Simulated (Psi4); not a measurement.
**InCl3 (SMILES [Cl][In]([Cl])[Cl]) at M06-L/def2-SVP (core potential)**

What is the vertical singlet–triplet gap of InCl3 at M06-L/def2-SVP (core potential)? 

The results are computed with Psi4 1.11.

17 further runs of the same task are left out: 16 that didn't finish, 1 set aside as unsound or not needed.

## (1) Starting point

InCl3 has 4 atoms, charge 0, and is taken as a singlet. SMILES: `[Cl][In]([Cl])[Cl]`. The shape is that of a PBE0-D4/def2-TZVP optimisation.

Bond lengths: Cl1–In2 2.293 Å, In2–Cl3 2.293 Å, In2–Cl4 2.293 Å. Angles: Cl1–In2–Cl3 120.0°, Cl1–In2–Cl4 120.0°, Cl3–In2–Cl4 120.0°.

## (2) Energy and forces at M06-L/def2-SVP (core potential)

input.json

```json
{
  "schema_name": "qcschema_input",
  "schema_version": 1,
  "molecule": {
    "schema_name": "qcschema_molecule",
    "schema_version": 2,
    "symbols": ["Cl", "In", "Cl", "Cl"],
    "geometry": [-0.38342543, 0.98549217, 4.18309775, 0.02721206, -0.02796795, -0.01001555, 1.91977277, -3.7514843, -1.16274848, -1.45886857, 2.68019856, -3.04850618],
    "molecular_charge": 0,
    "molecular_multiplicity": 1,
    "fix_symmetry": "c1"
  },
  "driver": "gradient",
  "model": {
    "method": "m06-l",
    "basis": "def2-SVP"
  },
  "keywords": {
    "puream": true,
    "e_convergence": 1e-09,
    "d_convergence": 1e-08,
    "scf_type": "pk",
    "dft_radial_points": 99,
    "dft_spherical_points": 590
  }
}
```

Launch:

```bash
$ psi4 --qcschema input.json -n 1 --memory 2200MB
```

stdout, shortened:

```text
[...]
    !!!  WARNING: ECP capability is in beta. Please check occupations closely.  !!!
[...]
  Running in c1 symmetry.
[...]
  Nuclear repulsion =  362.685155940967434
[...]
  Multiplicity = 1
[...]
  Nalpha       = 36
  Nbeta        = 36
[...]
    Number of basis functions: 80
[...]
   @RKS iter   1: -1570.52337191236438   -8.71315e-01   5.34926e-03 DIIS/ADIIS
[...]
   @RKS iter  11: -1570.60901855655243   -1.36424e-12   1.65531e-09 DIIS
[...]
    Orbital Energies [Eh]
    ---------------------
    Doubly Occupied:
       1A   -101.146504     2A   -101.146483     3A   -101.146471
       4A     -9.415547     5A     -9.415537     6A     -9.415519
       7A     -7.125996     8A     -7.125985     9A     -7.125964
      10A     -7.119325    11A     -7.119313    12A     -7.119298
      13A     -7.118610    14A     -7.118601    15A     -7.118582
      16A     -4.667280    17A     -3.089648    18A     -3.080745
      19A     -3.080744    20A     -0.823591    21A     -0.823111
      22A     -0.823102    23A     -0.793108    24A     -0.793104
      25A     -0.764349    26A     -0.748270    27A     -0.748246
      28A     -0.435480    29A     -0.359948    30A     -0.359916
      31A     -0.325776    32A     -0.307289    33A     -0.307266
      34A     -0.306212    35A     -0.306205    36A     -0.300851
[...]
  @RKS Final Energy: -1570.60901855655243
   => Energetics <=
    Nuclear Repulsion Energy =            362.6851559409674337
    One-Electron Energy =               -2964.3155174593812262
    Two-Electron Energy =                1132.8427195013530309
    DFT Exchange-Correlation Energy =    -101.8213765394917374
    Empirical Dispersion Energy =           0.0000000000000000
    VV10 Nonlocal Energy =                  0.0000000000000000
    Total Energy =                      -1570.6090185565524280
[...]
 Multipole Moments:
 ------------------------------------------------------------------------------------
     Multipole            Electronic (a.u.)      Nuclear  (a.u.)        Total (a.u.)
 ------------------------------------------------------------------------------------
 L = 1.  Multiply by 2.5417464519 to convert [e a0] to [Debye]
 Dipole X            :          0.0243523           -0.0230561            0.0012963
 Dipole Y            :          0.0110205           -0.0104800            0.0005406
 Dipole Z            :         -0.0114512            0.0104801           -0.0009711
 Magnitude           :                                                    0.0017075
[...]
  -Total Gradient:
     Atom            X                  Y                   Z
    ------   -----------------  -----------------  -----------------
       1        0.001216751606    -0.003029473130    -0.012472649428
       2        0.000021663616    -0.000002993001    -0.000060909820
       3       -0.005663770567     0.011123184940     0.003540152439
       4        0.004451882352    -0.008136164251     0.009128411997
[...]
```

The result, in JSON:

```text
{
 "driver": "gradient",
 "model": {
  "method": "m06-l",
  "basis": "def2-SVP"
 },
 "success": true,
 "return_result": [0.0012167516059739952, -0.0030294731304937247, -0.012472649428432264, 2.1663615860471912e-05, -2.993001428467726e-06, -6.090981956681415e-05, -0.005663770566973356, 0.01112318493956449, 0.0035401524388544853, 0.004451882351507307, -0.008136164251270755, 0.009128411997255864],
 "properties": {
  "calcinfo_nbasis": 80,
  "calcinfo_nmo": 80,
  "calcinfo_nalpha": 36,
  "calcinfo_nbeta": 36,
  "calcinfo_natom": 4,
  "nuclear_repulsion_energy": 362.68515594096743,
  "return_energy": -1570.6090185565524,
  "return_gradient": [0.0012167516059739952, -0.0030294731304937247, -0.012472649428432264, 2.1663615860471912e-05, -2.993001428467726e-06, -6.090981956681415e-05, -0.005663770566973356, 0.01112318493956449, 0.0035401524388544853, 0.004451882351507307, -0.008136164251270755, 0.009128411997255864],
  "scf_one_electron_energy": -2964.315517459381,
  "scf_two_electron_energy": 1132.842719501353,
  "scf_xc_energy": -101.82137653949174,
  "scf_dipole_moment": [0.0012962579958035736, 0.0005405508441431728, -0.000971118300192586],
  "scf_total_energy": -1570.6090185565524,
  "scf_total_gradient": [0.0012167516059739952, -0.0030294731304937247, -0.012472649428432264, 2.1663615860471912e-05, -2.993001428467726e-06, -6.090981956681415e-05, -0.005663770566973356, 0.01112318493956449, 0.0035401524388544853, 0.004451882351507307, -0.008136164251270755, 0.009128411997255864],
  "scf_iterations": 11
 }
}
```

It took 43 s on 1 thread of Intel Xeon at 2.50GHz (Skylake/Cascade Lake), shared host; peak memory 1.1 GiB.

## (3) The triplet: a single-point energy at UM06-L/def2-SVP (core potential)

cl3in.json

```json
{
  "schema_name": "qcschema_input",
  "schema_version": 1,
  "molecule": {
    "schema_name": "qcschema_molecule",
    "schema_version": 2,
    "symbols": ["Cl", "In", "Cl", "Cl"],
    "geometry": [-0.38342543, 0.98549217, 4.18309775, 0.02721206, -0.02796795, -0.01001555, 1.91977277, -3.7514843, -1.16274848, -1.45886857, 2.68019856, -3.04850618],
    "molecular_charge": 0,
    "molecular_multiplicity": 3,
    "fix_symmetry": "c1",
    "fix_com": true,
    "fix_orientation": true
  },
  "driver": "energy",
  "model": {
    "method": "m06-l",
    "basis": "def2-SVP"
  },
  "keywords": {
    "reference": "uks",
    "puream": true,
    "e_convergence": 1e-09,
    "d_convergence": 1e-08,
    "scf_type": "pk",
    "dft_radial_points": 99,
    "dft_spherical_points": 590,
    "maxiter": 100
  }
}
```

Launch:

```bash
$ psi4 --qcschema cl3in.json -n 1 --memory 2200MB
```

stdout, shortened:

```text
[...]
    !!!  WARNING: ECP capability is in beta. Please check occupations closely.  !!!
[...]
  Running in c1 symmetry.
[...]
  Nuclear repulsion =  362.685155940967434
[...]
  Multiplicity = 3
[...]
  Nalpha       = 37
  Nbeta        = 35
[...]
    Number of basis functions: 80
[...]
   @UKS iter   1: -1570.31494878688409   -6.88399e-01   5.75628e-03 ADIIS/DIIS
[...]
   @UKS iter  51: -1570.43373444597387   -2.50111e-12   2.55021e-09 DIIS
[...]
   @S^2 Observed:                2.002500443E+00
[...]
  @UKS Final Energy: -1570.43373444597387
   => Energetics <=
    Nuclear Repulsion Energy =            362.6851559409674337
    One-Electron Energy =               -2964.8072835267935261
    Two-Electron Energy =                1133.4898455676820959
    DFT Exchange-Correlation Energy =    -101.8014524278298438
    Empirical Dispersion Energy =           0.0000000000000000
    VV10 Nonlocal Energy =                  0.0000000000000000
    Total Energy =                      -1570.4337344459738688
[...]
 Multipole Moments:
 ------------------------------------------------------------------------------------
     Multipole            Electronic (a.u.)      Nuclear  (a.u.)        Total (a.u.)
 ------------------------------------------------------------------------------------
 L = 1.  Multiply by 2.5417464519 to convert [e a0] to [Debye]
 Dipole X            :         -1.8895653            1.8885923           -0.0009730
 Dipole Y            :          2.0453547           -2.0458176           -0.0004629
 Dipole Z            :          0.6889085           -0.6889940           -0.0000856
 Magnitude           :                                                    0.0010809
[...]
```

The result, in JSON:

```text
{
 "driver": "energy",
 "model": {
  "method": "m06-l",
  "basis": "def2-SVP"
 },
 "success": true,
 "return_result": -1570.4337344459739,
 "properties": {
  "calcinfo_nbasis": 80,
  "calcinfo_nmo": 80,
  "calcinfo_nalpha": 37,
  "calcinfo_nbeta": 35,
  "calcinfo_natom": 4,
  "nuclear_repulsion_energy": 362.68515594096743,
  "return_energy": -1570.4337344459739,
  "scf_one_electron_energy": -2964.8072835267935,
  "scf_two_electron_energy": 1133.489845567682,
  "scf_xc_energy": -101.80145242782984,
  "scf_dipole_moment": [-0.0009729747169529013, -0.00046294814937475337, -8.55593187027992e-05],
  "scf_total_energy": -1570.4337344459739,
  "scf_iterations": 51
 }
}
```

Run time: 2.2 min. Hardware: 1 thread of Intel Xeon at 2.50GHz (Skylake/Cascade Lake), shared host; peak memory 1.1 GiB.

## (4) Summary of results

At M06-L/def2-SVP (core potential):

```
                                        quantity           value
                           singlet: total energy  -1570.60902 Eh
                          singlet: dipole moment          0.00 D
                            singlet: HOMO energy        -8.19 eV
                            singlet: LUMO energy        -3.48 eV
                          singlet: HOMO–LUMO gap         4.70 eV
               singlet: largest force on an atom      0.669 eV/Å
                           triplet: total energy  -1570.43373 Eh
                          triplet: dipole moment          0.00 D
     triplet: HOMO energy (highest over α and β)        -3.44 eV
                                   triplet: ⟨S²⟩           2.002
vertical energy of the triplet above the singlet        4.770 eV
```

In words: At this shape the triplet lies 4.77 eV (460 kJ/mol) above the singlet. The largest force (singlet) is 0.67 eV/Å: the shape isn't a stationary point for this species at this level.
